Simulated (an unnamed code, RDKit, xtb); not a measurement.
# C5H4ClNO: which of the isomers drawn lies lowest?

Which of a sample of isomers of C5H4ClNO is the most stable in the gas at 298.15 K, and what are its properties? The sample is small against all isomers, and the most stable one of this formula need not be in it.

Plan: many cheap relaxations first (GFN2-xTB), then density-functional screening, relaxation at r2SCAN-D4/def2-SVP, vibrations (at GFN2-xTB) and a final energy. The numbers are computed, not measured.

### 1 Drawing up candidates

Isomers were taken from a list of plausible structures; this is a sample, not all of them. That gives 14 candidates.

```
label                     SMILES     spin
 c058           N#C/C=C\O/C=C/Cl  singlet
 c089               C=Nc1cocc1Cl  singlet
 c134             N=Cc1ccc(Cl)o1  singlet
 c143        [O-][n+]1ccc(Cl)cc1  singlet
 c228  N#C[C@@H]1C(=O)C[C@@H]1Cl  singlet
 c308             C=C(Cl)c1cnco1  singlet
 c454          [O-][n+]1ccccc1Cl  singlet
 c502         N#CC[C@H](Cl)C=C=O  singlet
 c586        [O-][n+]1cccc(Cl)c1  singlet
 c594           N#CCC(=O)/C=C\Cl  singlet
 c710       N#C[C@@H]1CO/C1=C/Cl  singlet
 c739          O=Cc1cc(Cl)c[nH]1  singlet
 c773         C#C/C(Cl)=C\C(N)=O  singlet
 c963         CC(=O)/C(C#N)=C\Cl  singlet
```

Candidates are built by distance geometry, with a force field where one applies, in up to four conformers (letters a to d).

### 2 First filter: tight binding

All 24 starts are relaxed the same way. One of them, c739a (taken from a list of plausible isomers, embedded by distance geometry and MMFF94), in full:

Contents of start.xyz:

```xyz
12
c739a
C      1.832539    -0.068488     2.523661
C      1.608465    -0.302064     1.110560
C      0.448748    -0.166153     0.332816
C      0.800036    -0.491294    -1.030344
C      2.118068    -0.892026    -1.004599
Cl    -0.247251    -0.465395    -2.324343
N      2.588996    -0.759017     0.290938
O      2.861268    -0.252124     3.094672
H      0.920054     0.283173     3.045518
H     -0.481221     0.171454     0.684523
H      2.788222    -1.161455    -1.817957
H      3.525797    -0.935962     0.566684
```

Launch:

```console
$ xtb start.xyz --gfn 2 --opt
```

Output (excerpt; [...] marks lines left out):

```text
* xtb version 6.7.1
[...]
          :  # basis functions                  42          :
[...]
          :  # electrons                        42          :
[...]
          :  Hamiltonian                  GFN2-xTB          :
[...]
          :  net charge                          0          :
          :  unpaired electrons                  0          :
[...]
   *** convergence criteria satisfied after 15 iterations ***
[...]
   *** GEOMETRY OPTIMIZATION CONVERGED AFTER 8 ITERATIONS ***
[...]
   *** convergence criteria satisfied after 3 iterations ***
[...]
         ::                     SUMMARY                     ::
         :::::::::::::::::::::::::::::::::::::::::::::::::::::
         :: total energy             -24.266347656731 Eh    ::
         :: gradient norm              0.000702367263 Eh/a0 ::
         :: HOMO-LUMO gap              2.936528600770 eV    ::
         ::.................................................::
         :: SCC energy               -24.552099019458 Eh    ::
         :: -> isotropic ES            0.030778886133 Eh    ::
         :: -> anisotropic ES         -0.000126348486 Eh    ::
         :: -> anisotropic XC          0.007176065357 Eh    ::
         :: -> dispersion             -0.009710679936 Eh    ::
         :: repulsion energy           0.285751362727 Eh    ::
         :: add. restraining           0.000000000000 Eh    ::
         :: total charge              -0.000000000000 e     ::
         :::::::::::::::::::::::::::::::::::::::::::::::::::::
[...]
        21        2.0000           -0.4015961             -10.9280 (HOMO)
        22                         -0.2936807              -7.9915 (LUMO)
[...]
     #   Z          covCN         q      C6AA      α(0)
     1   6          2.761     0.198    23.775     7.985
     2   6          3.096     0.010    27.685     8.623
     3   6          3.050    -0.063    29.517     8.910
     4   6          3.033     0.079    26.203     8.396
     5   6          3.044    -0.008    28.181     8.707
     6  17          0.927    -0.169   104.434    15.634
     7   7          2.816    -0.051    22.231     7.003
     8   8          0.857    -0.356    20.823     6.118
     9   1          0.922     0.026     2.649     2.545
    10   1          0.926     0.066     2.132     2.284
    11   1          0.926     0.069     2.095     2.263
    12   1          0.860     0.200     1.107     1.648
[...]
     #   Z sym  total        # sym  WBO       # sym  WBO       # sym  WBO
 ---------------------------------------------------------------------------
     1   6      3.944 --     8      1.810     2      1.120     9      0.932
     2   6      3.947 --     3      1.405     7      1.192     1      1.120
                             5      0.113
     3   6      3.982 --     2      1.405     4      1.375    10      0.971
     4   6      3.908 --     5      1.432     3      1.375     6      0.981
     5   6      3.955 --     4      1.432     7      1.298    11      0.967
                             2      0.113
     6  17      1.106 --     4      0.981
     7   7      3.623 --     5      1.298     2      1.192    12      0.931
     8   8      2.058 --     1      1.810
     9   1      0.999 --     1      0.932
    10   1      0.996 --     3      0.971
    11   1      0.995 --     5      0.967
[...]
molecular dipole:
                 x           y           z       tot (Debye)
 q only:        0.295      -0.143      -0.318
   full:        0.167      -0.151      -0.536       1.478
molecular quadrupole (traceless):
[...]
          | TOTAL ENERGY              -24.266347656731 Eh   |
          | GRADIENT NORM               0.000702367263 Eh/α |
          | HOMO-LUMO GAP               2.936528600770 eV   |
           -------------------------------------------------
[...]
```

### 3 The minima found

24 of the 24 relaxations converged. 24 distinct structures remain, the lowest 22 here:

```
label  start               SMILES after     spin  energy (kcal/mol)
c739a  drawn          O=Cc1cc(Cl)c[nH]1  singlet                0.0
c739b  drawn          O=Cc1cc(Cl)c[nH]1  singlet                2.5
c308a  drawn             C=C(Cl)c1cnco1  singlet                5.7
c308b  drawn             C=C(Cl)c1cnco1  singlet                7.0
c134a  drawn             N=Cc1ccc(Cl)o1  singlet               15.0
c089a  drawn               C=Nc1cocc1Cl  singlet               15.9
c134b  drawn             N=Cc1ccc(Cl)o1  singlet               17.9
c143a  drawn        [O-][n+]1ccc(Cl)cc1  singlet               24.8
c586a  drawn        [O-][n+]1cccc(Cl)c1  singlet               25.4
c454a  drawn          [O-][n+]1ccccc1Cl  singlet               28.3
c228a  drawn  N#C[C@@H]1C(=O)C[C@@H]1Cl  singlet               33.5
c502a  drawn         N#CC[C@H](Cl)C=C=O  singlet               38.8
c963a  drawn         CC(=O)/C(C#N)=C\Cl  singlet               38.9
c502b  drawn         N#CC[C@H](Cl)C=C=O  singlet               39.4
c502c  drawn         N#CC[C@H](Cl)C=C=O  singlet               39.6
c963b  drawn         CC(=O)/C(C#N)=C\Cl  singlet               41.7
c594c  drawn           N#CCC(=O)/C=C\Cl  singlet               42.0
c594a  drawn           N#CCC(=O)/C=C\Cl  singlet               42.5
c594b  drawn           N#CCC(=O)/C=C\Cl  singlet               44.8
c710a  drawn       N#C[C@@H]1CO/C1=C/Cl  singlet               44.9
c773a  drawn         C#C/C(Cl)=C\C(N)=O  singlet               46.3
c773b  drawn         C#C/C(Cl)=C\C(N)=O  singlet               46.8
```

### 4 Screening with a density functional

A choice of the minima (the low ones first, few conformers of a pattern, up to a cap) and the lowest that fell apart get a single point at r2SCAN-D4/def2-SVP on the tight-binding geometry, and one at HF/STO-3G for comparison. The lowest singlets are also tried as triplets at the same geometry (label ending in t). The first, c739a:

Contents of input.yaml:

```yaml
basis:
  gaussian: {orbitals: def2-SVP}
crystal:
  periodic: [false, false, false]
  atoms:
    - symbol: C
      position_ang: [1.825120, -0.087355, 2.503455]
    - symbol: C
      position_ang: [1.592608, -0.301318, 1.097947]
    - symbol: C
      position_ang: [0.448579, -0.142847, 0.325310]
    - symbol: C
      position_ang: [0.800760, -0.495305, -0.980447]
    - symbol: C
      position_ang: [2.136624, -0.859217, -0.982094]
    - symbol: Cl
      position_ang: [-0.227277, -0.486345, -2.351156]
    - symbol: "N"
      position_ang: [2.594082, -0.735611, 0.275094]
    - symbol: O
      position_ang: [2.889930, -0.268321, 3.052226]
    - symbol: H
      position_ang: [0.937235, 0.262993, 3.059574]
    - symbol: H
      position_ang: [-0.512711, 0.184764, 0.663804]
    - symbol: H
      position_ang: [2.750376, -1.186330, -1.797091]
    - symbol: H
      position_ang: [3.528395, -0.924460, 0.605506]
hamiltonian: {xc: {name: r2SCAN}, dispersion: d4}
scf: {lower_state_search: "off"}
```

Launch:

```console
$ dft run input.yaml --threads 4 --pin off --max-ram 7830MiB --events-out events.jsonl --progress --plain --runs-dir runs
```

Output (excerpt; [...] marks lines left out):

```text
Warning: RAYON_NUM_THREADS=4 ignored (pool sized by the plan → 4); use --threads N
Functional definition: r2SCAN
  name "r2SCAN"
[...]
1532 factors; their error is unknown
[...]
mean field -21293.33356430 eV, -782.5155753481 hartree, gradient 3.4e-6 eV, S^2 0.000000; 0 other end points of the search recorded, 0 dependent functions left out
reference -21293.33357252 eV, -782.5155756503 hartree; 33, 33 occupied and 103, 103 virtual orbitals, 1532 factors
Total energy: -21293.42324515 eV, -782.5188710586 hartree
Checks for a lower state left out: stability, starts, cluster_reference, orbital_swaps, neighbouring_geometries, increment
```

It took 1.6 s on 4 threads of Arm Neoverse V1, shared host; peak memory 0.18 GiB.

Relative energies in kcal/mol, each column from its lowest structure that stays in one piece:

```
 label               SMILES     spin  GFN2-xTB  HF/STO-3G  r2SCAN-D4/def2-SVP
 c739a    O=Cc1cc(Cl)c[nH]1  singlet       0.0        0.0                 0.0
 c739b    O=Cc1cc(Cl)c[nH]1  singlet       2.5        1.8                 3.7
 c308a       C=C(Cl)c1cnco1  singlet       5.7        1.6                19.6
 c308b       C=C(Cl)c1cnco1  singlet       7.0        2.8                22.5
 c134b       N=Cc1ccc(Cl)o1  singlet      17.9       11.6                24.3
 c134a       N=Cc1ccc(Cl)o1  singlet      15.0       10.1                24.9
 c143a  [O-][n+]1ccc(Cl)cc1  singlet      24.8       52.4                35.4
 c586a  [O-][n+]1cccc(Cl)c1  singlet      25.4       53.9                35.7
 c089a         C=Nc1cocc1Cl  singlet      15.9       16.8                36.5
 c454a    [O-][n+]1ccccc1Cl  singlet      28.3       55.3                37.4
c739at    O=Cc1cc(Cl)c[nH]1  triplet         –          –                72.9
c308at       C=C(Cl)c1cnco1  triplet         –          –                86.6
```

### 5 Refinement at r2SCAN-D4/def2-SVP

3 candidates are relaxed at r2SCAN-D4/def2-SVP (chosen among the lowest in one piece, one conformer a pattern). The first, c739a:

input.yaml, as its differences from that of step 4:

```diff
@@ -1,3 +1 @@
-basis:
-  gaussian: {orbitals: def2-SVP}
 crystal:
@@ -29,3 +27,11 @@
       position_ang: [3.528395, -0.924460, 0.605506]
-hamiltonian: {xc: {name: r2SCAN}, dispersion: d4}
-scf: {lower_state_search: "off"}
+basis:
+  gaussian:
+    orbitals: def2-SVP
+hamiltonian:
+  xc: {name: r2SCAN}
+  dispersion: d4
+scf:
+  lower_state_search: "off"
+relax:
+  f_tol: 0.006
```

Launch:

```console
$ dft run input.yaml --threads 4 --pin off --max-ram 7830MiB --events-out events.jsonl --progress --plain --runs-dir runs
```

Output (excerpt; [...] marks lines left out):

```text
Warning: RAYON_NUM_THREADS=4 ignored (pool sized by the plan → 4); use --threads N
[...]
Functional definition: r2SCAN
  name "r2SCAN"
[...]
1532 factors; their error is unknown
[...]
mean field -21293.33356286 eV, -782.5155752952 hartree, gradient 6.1e-6 eV, S^2 0.000000; 0 other end points of the search recorded, 0 dependent functions left out
[...]
reference -21293.33357108 eV, -782.5155755974 hartree; 33, 33 occupied and 103, 103 virtual orbitals, 1532 factors
relax step   1: F+E_penalty+E_count = -21293.42323549 eV  Δ(F+E_penalty+E_count) = +0.000e0 eV  max|allowed force component| = 7.206e-1 eV/Å  Δτ_max = 0.0000 Å  (20 SCF iters, accepted)
[...]
relax step   7: F+E_penalty+E_count = -21293.46760639 eV  Δ(F+E_penalty+E_count) = -7.919e-6 eV  max|allowed force component| = 8.062e-3 eV/Å  Δτ_max = 0.0018 Å  (23 SCF iters, accepted)
[...]
Atom 3 at     0.793886    -0.496637    -0.994567 Å, force     0.000645    -0.000041     0.001018 eV/Å
Atom 4 at     2.142504    -0.862255    -0.990722 Å, force     0.000904    -0.000182     0.000332 eV/Å
Atom 5 at    -0.223098    -0.494290    -2.384597 Å, force    -0.000720     0.000062    -0.000912 eV/Å
Atom 6 at     2.586589    -0.731681     0.284212 Å, force    -0.001455     0.000192    -0.001177 eV/Å
Atom 7 at     2.928309    -0.286200     3.016379 Å, force    -0.000055    -0.000045    -0.000010 eV/Å
Atom 8 at     0.958731     0.267916     3.113160 Å, force     0.000079    -0.000010     0.000178 eV/Å
Atom 9 at    -0.554035     0.195091     0.657574 Å, force     0.000026    -0.000082    -0.000299 eV/Å
Atom 10 at     2.779131    -1.196123    -1.807361 Å, force     0.000012     0.000001     0.000030 eV/Å
Atom 11 at     3.519406    -0.914239     0.643908 Å, force     0.000238     0.000003     0.000239 eV/Å
Dipole moment:     0.069032    -0.066779    -0.243716 e Å
Checks for a lower state left out: stability, starts, cluster_reference, orbital_swaps, neighbouring_geometries, increment
```

Run time: 17 s. Hardware: 4 threads of Arm Neoverse V1, shared host; peak memory 0.2 GiB.

Energy change by step (eV): 0.0000, -0.0388, -0.0434, -0.0432, -0.0439, -0.0444, -0.0444, -0.0444.

After the run. Bond lengths: C1–C2 1.449 Å, C2–C3 1.399 Å, C3–C4 1.410 Å, C4–C5 1.397 Å, C4–Cl6 1.722 Å, C2–N7 1.374 Å, C5–N7 1.356 Å, C1–O8 1.220 Å, C1–H9 1.120 Å, C3–H10 1.088 Å, C5–H11 1.088 Å, N7–H12 1.016 Å. Some angles: C1–C2–C3 132.7°, C1–C2–N7 119.5°, C3–C2–N7 107.9°, C2–C1–O8 122.7°, C2–C3–C4 106.2°, C3–C4–C5 108.4°, C3–C4–Cl6 126.6°, C5–C4–Cl6 124.9°, C4–C5–N7 107.1°, C2–N7–C5 110.4°.

### 6 The relaxed candidates

```
label     spin  r2SCAN-D4/def2-SVP (kcal/mol)  r2SCAN-D4/def2-SVP, relaxed (kcal/mol)  time
c739a  singlet                            0.0                                     0.0  17 s
c308a  singlet                           19.6                                    19.1  16 s
c134b  singlet                           24.3                                    23.8  13 s
```

c739a: Bond lengths: C1–C2 1.449 Å, C2–C3 1.399 Å, C3–C4 1.410 Å, C4–C5 1.397 Å, C4–Cl6 1.722 Å, C2–N7 1.374 Å, C5–N7 1.356 Å, C1–O8 1.220 Å, C1–H9 1.120 Å, C3–H10 1.088 Å, C5–H11 1.088 Å, N7–H12 1.016 Å. Some angles: C1–C2–C3 132.7°, C1–C2–N7 119.5°, C3–C2–N7 107.9°, C2–C1–O8 122.7°, C2–C3–C4 106.2°, C3–C4–C5 108.4°, C3–C4–Cl6 126.6°, C5–C4–Cl6 124.9°, C4–C5–N7 107.1°, C2–N7–C5 110.4°.

c308a: Bond lengths: C1–C2 1.343 Å, C2–C3 1.447 Å, C3–C4 1.374 Å, C2–Cl6 1.747 Å, C4–N7 1.378 Å, C5–N7 1.296 Å, C3–O8 1.369 Å, C5–O8 1.353 Å, C1–H9 1.092 Å, C1–H10 1.091 Å, C4–H11 1.088 Å, C5–H12 1.089 Å. Some angles: C1–C2–C3 125.7°, C1–C2–Cl6 121.1°, C3–C2–Cl6 113.2°, C2–C3–C4 134.8°, C2–C3–O8 118.2°, C4–C3–O8 107.0°, C3–C4–N7 109.2°, C4–N7–C5 104.6°, N7–C5–O8 114.5°, C3–O8–C5 104.7°.

c134b: Bond lengths: C1–C2 1.446 Å, C2–C3 1.380 Å, C3–C4 1.423 Å, C4–C5 1.375 Å, C5–Cl6 1.699 Å, C1–N7 1.280 Å, C2–O8 1.369 Å, C5–O8 1.342 Å, N7–H9 1.025 Å, C1–H10 1.110 Å, C3–H11 1.089 Å, C4–H12 1.087 Å. Some angles: C1–C2–C3 131.4°, C1–C2–O8 119.2°, C3–C2–O8 109.4°, C2–C1–N7 122.9°, C2–C3–C4 107.0°, C3–C4–C5 104.8°, C4–C5–Cl6 131.2°, C4–C5–O8 111.9°, Cl6–C5–O8 116.9°, C2–O8–C5 106.9°.

### 7 Are they minima? Harmonic frequencies

The lowest few in one piece go on as finalists. In this search the thermal terms come from GFN2-xTB at its own nearest minimum. The first, c739a:

Contents of start.xyz:

```xyz
12
c739a
C      1.834326    -0.088148     2.513216
C      1.572797    -0.295006     1.102609
C      0.425176    -0.137779     0.318315
C      0.793886    -0.496637    -0.994567
C      2.142504    -0.862255    -0.990722
Cl    -0.223098    -0.494290    -2.384597
N      2.586589    -0.731681     0.284212
O      2.928309    -0.286200     3.016379
H      0.958731     0.267916     3.113160
H     -0.554035     0.195091     0.657574
H      2.779131    -1.196123    -1.807361
H      3.519406    -0.914239     0.643908
```

Launch:

```console
$ xtb start.xyz --gfn 2 --ohess tight
```

Output (excerpt; [...] marks lines left out):

```text
* xtb version 6.7.1
[...]
          :  # basis functions                  42          :
[...]
          :  # electrons                        42          :
[...]
          :  Hamiltonian                  GFN2-xTB          :
[...]
          :  net charge                          0          :
          :  unpaired electrons                  0          :
[...]
   *** convergence criteria satisfied after 14 iterations ***
[...]
   *** GEOMETRY OPTIMIZATION CONVERGED AFTER 9 ITERATIONS ***
[...]
   *** convergence criteria satisfied after 3 iterations ***
[...]
         ::                     SUMMARY                     ::
         :::::::::::::::::::::::::::::::::::::::::::::::::::::
         :: total energy             -24.266348436991 Eh    ::
         :: gradient norm              0.000060618378 Eh/a0 ::
         :: HOMO-LUMO gap              2.935081467484 eV    ::
         ::.................................................::
         :: SCC energy               -24.552104800459 Eh    ::
         :: -> isotropic ES            0.030772017766 Eh    ::
         :: -> anisotropic ES         -0.000124947010 Eh    ::
         :: -> anisotropic XC          0.007178529708 Eh    ::
         :: -> dispersion             -0.009711583998 Eh    ::
         :: repulsion energy           0.285756363469 Eh    ::
         :: add. restraining           0.000000000000 Eh    ::
         :: total charge              -0.000000000000 e     ::
         :::::::::::::::::::::::::::::::::::::::::::::::::::::
[...]
        21        2.0000           -0.4015382             -10.9264 (HOMO)
        22                         -0.2936759              -7.9913 (LUMO)
[...]
molecular dipole:
                 x           y           z       tot (Debye)
 q only:        0.294      -0.142      -0.318
   full:        0.166      -0.150      -0.534       1.472
molecular quadrupole (traceless):
[...]
          | TOTAL ENERGY              -24.266348436996 Eh   |
          | TOTAL ENTHALPY            -24.178322418399 Eh   |
          | TOTAL FREE ENERGY         -24.218396476491 Eh   |
          | GRADIENT NORM               0.000060909847 Eh/α |
[...]
```

### 8 Zero-point energy and free-energy terms

As xtb prints them, at 298.15 K, with its own treatment of low modes:

```
label             SMILES     spin  lowest mode (cm⁻¹)  zero-point (kcal/mol)  G − E (kcal/mol)
c739a  O=Cc1cc(Cl)c[nH]1  singlet                  96                   50.2              30.1
c308a     C=C(Cl)c1cnco1  singlet                  59                   49.9              29.8
c134b     N=Cc1ccc(Cl)o1  singlet                 114                   50.0              29.8
```

### 9 The final energy

Each finalist gets a single point at CCSD(T)/def2-SVP + MP2/def2-TZVPP - MP2/def2-SVP.

c739a, CCSD(T)/def2-SVP:

Contents of input.yaml:

```yaml
crystal:
  periodic: [false, false, false]
  atoms:
    - {symbol: C, position_ang: [1.834326, -0.088148, 2.513216]}
    - {symbol: C, position_ang: [1.572797, -0.295006, 1.102609]}
    - {symbol: C, position_ang: [0.425176, -0.137779, 0.318315]}
    - {symbol: C, position_ang: [0.793886, -0.496637, -0.994567]}
    - {symbol: C, position_ang: [2.142504, -0.862255, -0.990722]}
    - {symbol: Cl, position_ang: [-0.223098, -0.494290, -2.384597]}
    - {symbol: "N", position_ang: [2.586589, -0.731681, 0.284212]}
    - {symbol: O, position_ang: [2.928309, -0.286200, 3.016379]}
    - {symbol: H, position_ang: [0.958731, 0.267916, 3.113160]}
    - {symbol: H, position_ang: [-0.554035, 0.195091, 0.657574]}
    - {symbol: H, position_ang: [2.779131, -1.196123, -1.807361]}
    - {symbol: H, position_ang: [3.519406, -0.914239, 0.643908]}
basis:
  gaussian:
    orbitals: def2-SVP
correlation:
  method: ccsd_t
  frozen_orbitals: {H: 0, "N": 1, O: 1, Cl: 5, C: 1}
```

Launch:

```console
$ dft run input.yaml --threads 4 --pin off --max-ram 7830MiB --events-out events.jsonl --progress --plain --runs-dir runs
```

Output (excerpt; [...] marks lines left out):

```text
Warning: RAYON_NUM_THREADS=4 ignored (pool sized by the plan → 4); use --threads N
Functional definition: HF
  name "HF"
[...]
1367 factors; integrals over basis functions are off by at most 1.2e-3 eV
[...]
mean field -21226.77792676 eV, -780.0697007817 hartree, gradient 1.6e-6 eV, S^2 0.000000; 0 other end points of the search recorded, 0 dependent functions left out; unrestricted orbitals would lower it
12 core orbitals not correlated: weight in the atoms' cores, before any rotation towards them, 1.000 or more for the frozen orbitals, at most 0.000 for the correlated occupied ones
reference -21226.77792676 eV, -780.0697007817 hartree; 21, 21 occupied and 103, 103 virtual orbitals, 1367 factors
second order -30.69899356 eV of doubles, -0.00000000 eV of singles
cycle   1  -30.59124189 eV  change    1.1e-1 eV  update   1.4e-1
[...]
cycle  10  -31.65278069 eV  change   -4.5e-5 eV  update   2.8e-5
perturbative correction -1.26826856 eV, -0.0466080100 hartree
Total energy: -21259.69897602 eV, -781.2795270271 hartree
```

It took 26 s on 4 threads of Arm Neoverse V1, shared host; peak memory 1.1 GiB.

(Part 1 of 2 ends here.)
